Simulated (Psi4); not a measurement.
**revPBE/def2-SVP run of GeH3O2F (SMILES [OH][GeH]([OH])[F])**

What is the energy change on altering one bond length of GeH3O2F at revPBE/def2-SVP? 

The calculation is run with Psi4 1.11.

## (1) The system as given

GeH3O2F: 7 atoms, total charge 0, spin state singlet. As SMILES, `[OH][GeH]([OH])[F]`. The shape is that of a PBE0-D4/def2-TZVP optimisation. This is one conformer, not always the lowest.

Bond lengths: O1–Ge2 1.758 Å, Ge2–O3 1.748 Å, Ge2–F4 1.736 Å, O1–H5 0.961 Å, Ge2–H6 1.522 Å, O3–H7 0.961 Å. Angles: O1–Ge2–O3 108.4°, O1–Ge2–F4 104.7°, O3–Ge2–F4 110.1°, O1–Ge2–H6 116.0°, O3–Ge2–H6 108.9°, F4–Ge2–H6 108.5°, Ge2–O1–H5 112.4°, Ge2–O3–H7 112.8°.

## (2) Energy and forces at revPBE/def2-SVP

Input file run_ase.py:

```python
import numpy as np
from ase.calculators.psi4 import Psi4
from ase import Atoms

atoms = Atoms(['O', 'Ge', 'O', 'F', 'H', 'H', 'H'], positions=[
    [-0.352900, 1.140300, -0.859300],
    [-0.107500, -0.026800, 0.432400],
    [1.518200, -0.656000, 0.307600],
    [-1.260300, -1.284500, 0.113200],
    [-1.209200, 1.041800, -1.283900],
    [-0.331400, 0.485800, 1.847500],
    [1.804400, -0.768700, -0.603100],
])
calc = Psi4(atoms=atoms, method='revpbe', basis='def2-SVP', memory='2200MB', num_threads=1, charge=0, multiplicity=1, label='fgeh3o2')
calc.psi4.set_options({'puream': True, 'e_convergence': 1e-09, 'd_convergence': 1e-08, 'scf_type': 'pk', 'dft_radial_points': 99, 'dft_spherical_points': 590})
atoms.calc = calc

forces = atoms.get_forces()
print(f'energy: {atoms.get_potential_energy():.6f} eV')
print('forces / eV A^-1')
print(np.round(forces, 5))
```

Run with:

```
$ python run_ase.py
```

fgeh3o2.dat:

```text
[...]
  Running in c1 symmetry.
[...]
  Nuclear repulsion =  327.327915065786726
[...]
  Multiplicity = 1
[...]
  Nalpha       = 30
  Nbeta        = 30
[...]
    Number of basis functions: 89
[...]
   @RKS iter   1: -2327.06084503779221   -1.89134e+00   2.81468e-02 DIIS/ADIIS
[...]
   @RKS iter  12: -2328.47424167770077   -4.54747e-12   4.95902e-09 DIIS
[...]
    Orbital Energies [Eh]
    ---------------------
    Doubly Occupied:
       1A   -397.082602     2A    -49.187898     3A    -43.807302
       4A    -43.806651     5A    -43.806140     6A    -24.242390
       7A    -18.779273     8A    -18.778986     9A     -6.019168
      10A     -4.236497    11A     -4.234688    12A     -4.232079
      13A     -1.152667    14A     -1.145607    15A     -1.138796
      16A     -1.136716    17A     -1.136427    18A     -1.015863
      19A     -0.906295    20A     -0.887124    21A     -0.530049
      22A     -0.453315    23A     -0.418274    24A     -0.374853
      25A     -0.345075    26A     -0.329079    27A     -0.310684
      28A     -0.297119    29A     -0.275608    30A     -0.267922
[...]
  @RKS Final Energy: -2328.47424167770077
   => Energetics <=
    Nuclear Repulsion Energy =            327.3279150657867262
    One-Electron Energy =               -3894.9248625759191782
    Two-Electron Energy =                1346.7874628128251970
    DFT Exchange-Correlation Energy =    -107.6647569803937188
    Empirical Dispersion Energy =           0.0000000000000000
    VV10 Nonlocal Energy =                  0.0000000000000000
    Total Energy =                      -2328.4742416777007747
[...]
 Multipole Moments:
 ------------------------------------------------------------------------------------
     Multipole            Electronic (a.u.)      Nuclear  (a.u.)        Total (a.u.)
 ------------------------------------------------------------------------------------
 L = 1.  Multiply by 2.5417464519 to convert [e a0] to [Debye]
 Dipole X            :         -1.8453215            1.6887256           -0.1565960
 Dipole Y            :         -0.8318222            1.1295519            0.2977298
 Dipole Z            :          2.4014423           -2.7204787           -0.3190364
 Magnitude           :                                                    0.4636265
[...]
  -Total Gradient:
     Atom            X                  Y                   Z
    ------   -----------------  -----------------  -----------------
       1       -0.010970116096    -0.014113128264     0.006586346004
       2        0.001837816344    -0.004857929904    -0.009224575197
       3       -0.012833717536     0.004111756882    -0.013810484725
       4        0.012467528971     0.013605110308     0.002914104687
       5        0.012908531452     0.001784450701     0.005930630180
       6       -0.000026640444    -0.001942701483    -0.005875422388
       7       -0.003448042719     0.001480390361     0.013488315999
[...]
```

Standard output:

```text
energy: -63361.011438 eV
forces / eV A^-1
[[ 0.56411  0.72573 -0.33868]
 [-0.0945   0.2498   0.47435]
 [ 0.65994 -0.21144  0.71016]
 [-0.64111 -0.6996  -0.14985]
 [-0.66378 -0.09176 -0.30497]
 [ 0.00137  0.0999   0.30213]
 [ 0.17731 -0.07612 -0.6936 ]]
```

Wall time 14 s (1 thread of Intel Xeon 6975P-C (Granite Rapids), shared host); peak memory 1.1 GiB.

## (3) The distorted shape at the same level

Input file fgeh3o2.py:

```python
import psi4

psi4.set_memory(2200000000)
psi4.set_num_threads(1)
psi4.set_output_file('output.dat', False)

mol = psi4.geometry("""
0 1
O      0.569370     2.146492    -0.603932
Ge     0.814770     0.979392     0.687768
O      2.440470     0.350192     0.562968
F     -1.260300    -1.284500     0.113200
H     -0.286930     2.047992    -1.028532
H      0.590870     1.491992     2.102868
H      2.726670     0.237492    -0.347732
symmetry c1
""")

psi4.set_options({
    'puream': True,
    'e_convergence': 1e-09,
    'd_convergence': 1e-08,
    'scf_type': 'pk',
    'dft_radial_points': 99,
    'dft_spherical_points': 590,
})

E, wfn = psi4.gradient('revpbe/def2-SVP', molecule=mol, return_wfn=True)
psi4.oeprop(wfn, 'WIBERG_LOWDIN_INDICES', 'DIPOLE', 'LOWDIN_CHARGES', title='REVPBE')
print('gradient / Eh bohr^-1')
print(E.np.round(6))
print(f'energy = {wfn.energy():.10f} Eh')
for k, v in sorted(psi4.core.scalar_variables().items()):
    print(f'{k:45s} {v:18.10f}')
```

Run with:

```
$ python fgeh3o2.py
```

output.dat, shortened:

```text
[...]
  Running in c1 symmetry.
[...]
  Nuclear repulsion =  278.769474699816669
[...]
  Multiplicity = 1
[...]
  Nalpha       = 30
  Nbeta        = 30
[...]
    Number of basis functions: 89
[...]
   @RKS iter   1: -2326.89470418622977   -2.09048e+00   2.79715e-02 ADIIS/DIIS
[...]
   @RKS iter  21: -2328.32834917215996   -4.54747e-13   2.10554e-09 DIIS
[...]
  @RKS Final Energy: -2328.32834917215996
   => Energetics <=
    Nuclear Repulsion Energy =            278.7694746998166693
    One-Electron Energy =               -3796.8360511007031164
    Two-Electron Energy =                1297.2597341469695493
    DFT Exchange-Correlation Energy =    -107.5215069182429914
    Empirical Dispersion Energy =           0.0000000000000000
    VV10 Nonlocal Energy =                  0.0000000000000000
    Total Energy =                      -2328.3283491721599603
[...]
  -Total Gradient:
     Atom            X                  Y                   Z
    ------   -----------------  -----------------  -----------------
       1       -0.009568806079    -0.006367244154     0.003452062107
       2        0.027374357244     0.029175980539     0.003681590222
       3       -0.006483768553     0.003312869927    -0.016013074938
       4       -0.025545438184    -0.029292056970    -0.006429882652
       5        0.015933564563     0.000348850223     0.008294565218
       6        0.003058063841    -0.000006855829    -0.008918501709
       7       -0.004765947782     0.002872173050     0.015927844259
[...]
 Multipole Moments:
 ------------------------------------------------------------------------------------
     Multipole            Electronic (a.u.)      Nuclear  (a.u.)        Total (a.u.)
 ------------------------------------------------------------------------------------
 L = 1.  Multiply by 2.5417464519 to convert [e a0] to [Debye]
 Dipole X            :         -0.4297460            1.5321723            1.1024264
 Dipole Y            :          0.6927880            0.9587532            1.6515411
 Dipole Z            :          2.6611816           -2.7638268           -0.1026452
 Magnitude           :                                                    1.9883330
[...]
```

On the terminal:

```text
gradient / Eh bohr^-1
[[-9.5690e-03 -6.3670e-03  3.4520e-03]
 [ 2.7374e-02  2.9176e-02  3.6820e-03]
 [-6.4840e-03  3.3130e-03 -1.6013e-02]
 [-2.5545e-02 -2.9292e-02 -6.4300e-03]
 [ 1.5934e-02  3.4900e-04  8.2950e-03]
 [ 3.0580e-03 -7.0000e-06 -8.9190e-03]
 [-4.7660e-03  2.8720e-03  1.5928e-02]]
energy = -2328.3283491722 Eh
CURRENT ENERGY                                  -2328.3283491722
CURRENT REFERENCE ENERGY                        -2328.3283491722
DD SOLVATION ENERGY                                 0.0000000000
DFT FUNCTIONAL TOTAL ENERGY                     -2328.3283491722
DFT TOTAL ENERGY                                -2328.3283491722
DFT VV10 ENERGY                                     0.0000000000
DFT XC ENERGY                                    -107.5215069182
GRID ELECTRONS ALPHA                               30.0000004363
GRID ELECTRONS BETA                                30.0000004363
GRID ELECTRONS TOTAL                               60.0000008725
NUCLEAR REPULSION ENERGY                          278.7694746998
ONE-ELECTRON ENERGY                             -3796.8360511007
PCM POLARIZATION ENERGY                             0.0000000000
PE ENERGY                                           0.0000000000
SCF ITERATION ENERGY                            -2328.3283491722
SCF ITERATIONS                                     21.0000000000
SCF TOTAL ENERGY                                -2328.3283491722
TWO-ELECTRON ENERGY                              1297.2597341470
XC GRID RADIAL POINTS                              99.0000000000
XC GRID SPHERICAL POINTS                          590.0000000000
XC GRID TOTAL POINTS                           391554.0000000000
```

Wall time 17 s (1 thread of Intel Xeon 6975P-C (Granite Rapids), shared host); peak memory 1 GiB.

## (4) Summary of results

Level: revPBE/def2-SVP.

```
                                                          quantity           value
                                         first shape: total energy  -2328.47424 Eh
                                        first shape: dipole moment          1.18 D
                                          first shape: HOMO energy        -7.29 eV
                                          first shape: LUMO energy        -0.45 eV
                                        first shape: HOMO–LUMO gap         6.84 eV
                             first shape: largest force on an atom      0.992 eV/Å
                                     distorted shape: total energy  -2328.32835 Eh
                                    distorted shape: dipole moment          5.05 D
                                      distorted shape: HOMO energy        -4.97 eV
                                      distorted shape: LUMO energy        -4.42 eV
                                    distorted shape: HOMO–LUMO gap         0.55 eV
                         distorted shape: largest force on an atom      2.066 eV/Å
energy change with the Ge2–F4 bond stretched from 1.736 to 3.124 Å        3.970 eV
```

**Reading.** One bond (distorted shape) is far stretched, which a spin-restricted single reference describes badly; a broken-symmetry solution may lie lower. With the Ge2–F4 bond stretched from 1.736 to 3.124 Å the energy rises by 3.97 eV (92 kcal/mol). The first shape isn't relaxed at this level, so the change isn't measured from a minimum. A restricted reference can't describe the breaking bond well at this length. The largest force (first shape) is 0.99 eV/Å: the shape isn't a stationary point for this species at this level.
